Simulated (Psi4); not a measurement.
**C2H6AlCl (dimethylaluminum chloride) at MP3/cc-pVDZ**

What is the vertical ionisation energy of C2H6AlCl (dimethylaluminum chloride) at MP3/cc-pVDZ? 

The results are computed with Psi4 1.11.

3 further runs of the same task are left out: 3 set aside as unsound or not needed.

## (1) The system as given

C2H6AlCl has 10 atoms, charge 0, and is taken as a singlet. As SMILES, `[CH3][Al]([CH3])[Cl]`. Geometry: relaxed at PBE0-D4/def2-TZVP.

Bond lengths: C1–Al2 1.942 Å, Al2–C3 1.942 Å, Al2–Cl4 2.114 Å, C1–H5 1.092 Å, C1–H6 1.095 Å, C1–H7 1.095 Å, C3–H8 1.095 Å, C3–H9 1.093 Å, C3–H10 1.094 Å. Some angles: C1–Al2–C3 125.8°, C1–Al2–Cl4 117.8°, C3–Al2–Cl4 116.4°, Al2–C1–H5 112.5°, Al2–C1–H6 110.7°, Al2–C1–H7 110.7°, Al2–C3–H8 110.7°, Al2–C3–H9 112.6°, Al2–C3–H10 110.7°, H5–C1–H6 108.1°.

## (2) A single-point energy at MP3/cc-pVDZ

File calc.inp:

```
memory 1600 mb

molecule molecule1 {
  0 1
  C     -0.97831121     2.56662602    -1.86931708
  Al    -0.47677790    -0.84395169    -0.60924770
  C      1.40255473    -1.76160269     2.40656622
  Cl    -2.10194237    -3.85163979    -2.67471836
  H     -2.11913888     2.61500301    -3.58726710
  H     -1.90900133     3.74430334    -0.44484153
  H      0.83866045     3.46878127    -2.27900971
  H      0.19350796    -2.78016507     3.74033492
  H      2.18962566    -0.11961966     3.38034209
  H      2.96101186    -3.03773475     1.93734722
  units au
  symmetry c1
}

set {
  puream true
  e_convergence 1e-09
  d_convergence 1e-08
  scf_type pk
  num_frozen_docc 12
  mp_type conv
}

energy_value = energy("mp3/cc-pVDZ")
print_variables()
```

The run is started by

```sh
psi4 calc.inp calc.out -n 1
```

calc.out:

```text
[...]
  Running in c1 symmetry.
[...]
  Nuclear repulsion =  189.762243346640474
[...]
  Multiplicity = 1
[...]
  Nalpha       = 24
  Nbeta        = 24
[...]
    Number of basis functions: 94
[...]
   @RHF iter   1:  -780.59811365708595   -8.00651e-01   5.22229e-03 ADIIS/DIIS
[...]
   @RHF iter  10:  -780.74259702623317   -3.22871e-11   9.48782e-09 DIIS
[...]
    Orbital Energies [Eh]
    ---------------------
    Doubly Occupied:
       1A   -104.798274     2A    -58.489181     3A    -11.206526
       4A    -11.206107     5A    -10.526891     6A     -7.993678
       7A     -7.991884     8A     -7.991664     9A     -4.905520
      10A     -3.220315    11A     -3.219119    12A     -3.217055
      13A     -1.061609    14A     -0.932439    15A     -0.922484
      16A     -0.558961    17A     -0.549924    18A     -0.549036
      19A     -0.545017    20A     -0.541901    21A     -0.458223
      22A     -0.454560    23A     -0.452282    24A     -0.400161
[...]
  @RHF Final Energy:  -780.74259702623317
   => Energetics <=
    Nuclear Repulsion Energy =            189.7622433466404743
    One-Electron Energy =               -1456.6240591270902769
    Two-Electron Energy =                 486.1192187542167176
    Total Energy =                       -780.7425970262331703
[...]
 Multipole Moments:
 ------------------------------------------------------------------------------------
     Multipole            Electronic (a.u.)      Nuclear  (a.u.)        Total (a.u.)
 ------------------------------------------------------------------------------------
 L = 1.  Multiply by 2.5417464519 to convert [e a0] to [Debye]
 Dipole X            :         -3.6746561            4.0419775            0.3673215
 Dipole Y            :         -6.6640519            7.3400190            0.6759672
 Dipole Z            :         -4.6820173            5.1492524            0.4672350
 Magnitude           :                                                    0.9000918
[...]
	SCS-MP2 Total Energy (a.u.)        :  -781.23115364523608
	SOS-MP2 Total Energy (a.u.)        :  -781.23059392437165
[...]
	SOS-PI-MP2 Total Energy (a.u.)     :  -781.26813214730532
[...]
	MP2 Total Energy (a.u.)            :  -781.23227308696517
[...]
	SCS-MP3 Total Energy (a.u.)        :  -781.24299975105669
[...]
	MP3 Total Energy (a.u.)            :  -781.27965751024760
[...]
```

It took 21 s on 1 thread of Intel Xeon 6975P-C (Granite Rapids), shared host; peak memory 0.72 GiB.

## (3) The doublet cation

File c2h6alcl.py:

```python
import psi4

psi4.set_memory(1600000000)
psi4.set_num_threads(1)
psi4.core.set_output_file('psi4.out', False)

molecule = psi4.geometry("""
1 2
C     -0.517700     1.358200    -0.989200
Al    -0.252300    -0.446600    -0.322400
C      0.742200    -0.932200     1.273500
Cl    -1.112300    -2.038200    -1.415400
H     -1.121400     1.383800    -1.898300
H     -1.010200     1.981400    -0.235400
H      0.443800     1.835600    -1.206000
H      0.102400    -1.471200     1.979300
H      1.158700    -0.063300     1.788800
H      1.566900    -1.607500     1.025200
symmetry c1
no_reorient
no_com
""")

options = {'basis': 'cc-pVDZ', 'reference': 'uhf', 'puream': True, 'e_convergence': 1e-09, 'd_convergence': 1e-08, 'scf_type': 'pk', 'num_frozen_docc': 12, 'maxiter': 100, 'mp_type': 'conv'}
psi4.set_options(options)

energy_value, wavefunction = psi4.energy("mp3", return_wfn=True)
print('E =', round(energy_value, 9))
for k, v in sorted(psi4.core.scalar_variables().items()):
    print(f'{k:45s} {v:18.10f}')
```

The run is started by

```sh
python c2h6alcl.py
```

psi4.out:

```text
[...]
  Running in c1 symmetry.
[...]
  Nuclear repulsion =  189.762243294910661
[...]
  Multiplicity = 2
[...]
  Nalpha       = 24
  Nbeta        = 23
[...]
    Number of basis functions: 94
[...]
   @UHF iter   1:  -780.27338937790921   -4.75926e-01   3.92289e-03 ADIIS/DIIS
[...]
   @UHF iter  20:  -780.39085383676547   -3.86535e-12   6.54166e-09 DIIS
[...]
   @S^2 Observed:                8.226558131E-01
[...]
    Orbital Energies [Eh]
    ---------------------
    Alpha Occupied:
       1A   -104.984626     2A    -58.748941     3A    -11.478803
       4A    -11.475908     5A    -10.711963     6A     -8.177822
       7A     -8.177730     8A     -8.176543     9A     -5.160858
      10A     -3.478977    11A     -3.473939    12A     -3.472882
      13A     -1.243665    14A     -1.200689    15A     -1.191037
      16A     -0.802812    17A     -0.796296    18A     -0.793776
      19A     -0.789076    20A     -0.786206    21A     -0.721245
      22A     -0.675521    23A     -0.627208    24A     -0.625488
    Alpha Virtual:
      25A     -0.110947    26A     -0.076412    27A     -0.008458
[...]
  @UHF Final Energy:  -780.39085383676547
   => Energetics <=
    Nuclear Repulsion Energy =            189.7622432949106610
    One-Electron Energy =               -1445.8410377877175961
    Two-Electron Energy =                 475.6879406560415191
    Total Energy =                       -780.3908538367654728
  UHF NO Occupations:
  HONO-2 :   22  A 1.9991883
  HONO-1 :   23  A 1.9658840
[...]
 Multipole Moments:
 ------------------------------------------------------------------------------------
     Multipole            Electronic (a.u.)      Nuclear  (a.u.)        Total (a.u.)
 ------------------------------------------------------------------------------------
 L = 1.  Multiply by 2.5417464519 to convert [e a0] to [Debye]
 Dipole X            :         37.5029257          -37.2310062            0.2719196
 Dipole Y            :         68.1888154          -67.7285402            0.4602752
 Dipole Z            :         47.7719761          -47.4200315            0.3519446
 Magnitude           :                                                    0.6400457
[...]
	SCS-MP2 Total Energy (a.u.)        :  -780.85569714888720
	SOS-MP2 Total Energy (a.u.)        :  -780.85500464819791
[...]
	SOS-PI-MP2 Total Energy (a.u.)     :  -780.89070855676960
[...]
	MP2 Total Energy (a.u.)            :  -780.85708215026602
[...]
	SCS-MP3 Total Energy (a.u.)        :  -780.86766092796142
[...]
	MP3 Total Energy (a.u.)            :  -780.90493726656314
[...]
```

It took 28 s on 1 thread of Intel Xeon 6975P-C (Granite Rapids), shared host; peak memory 0.73 GiB.

## (4) Outcome

Level: MP3/cc-pVDZ, 12 core orbitals frozen.

```
                                                                  quantity          value
                                            singlet C2H6AlCl: total energy  -781.27966 Eh
                     singlet C2H6AlCl: HOMO energy (Hartree–Fock orbitals)      -10.89 eV
                     singlet C2H6AlCl: LUMO energy (Hartree–Fock orbitals)        2.20 eV
                   singlet C2H6AlCl: HOMO–LUMO gap (Hartree–Fock orbitals)       13.09 eV
            singlet C2H6AlCl: correlation energy (12 core orbitals frozen)     -537.1 mEh
                                              doublet cation: total energy  -780.90494 Eh
doublet cation: HOMO energy (Hartree–Fock orbitals) (highest over α and β)      -16.41 eV
 doublet cation: LUMO energy (Hartree–Fock orbitals) (lowest over α and β)       -8.20 eV
              doublet cation: correlation energy (12 core orbitals frozen)     -514.1 mEh
                         doublet cation: ⟨S²⟩ of the reference determinant          0.823
                        vertical ionisation energy (to the doublet cation)      10.197 eV
```

The vertical ionisation energy comes to 10.20 eV (984 kJ/mol).
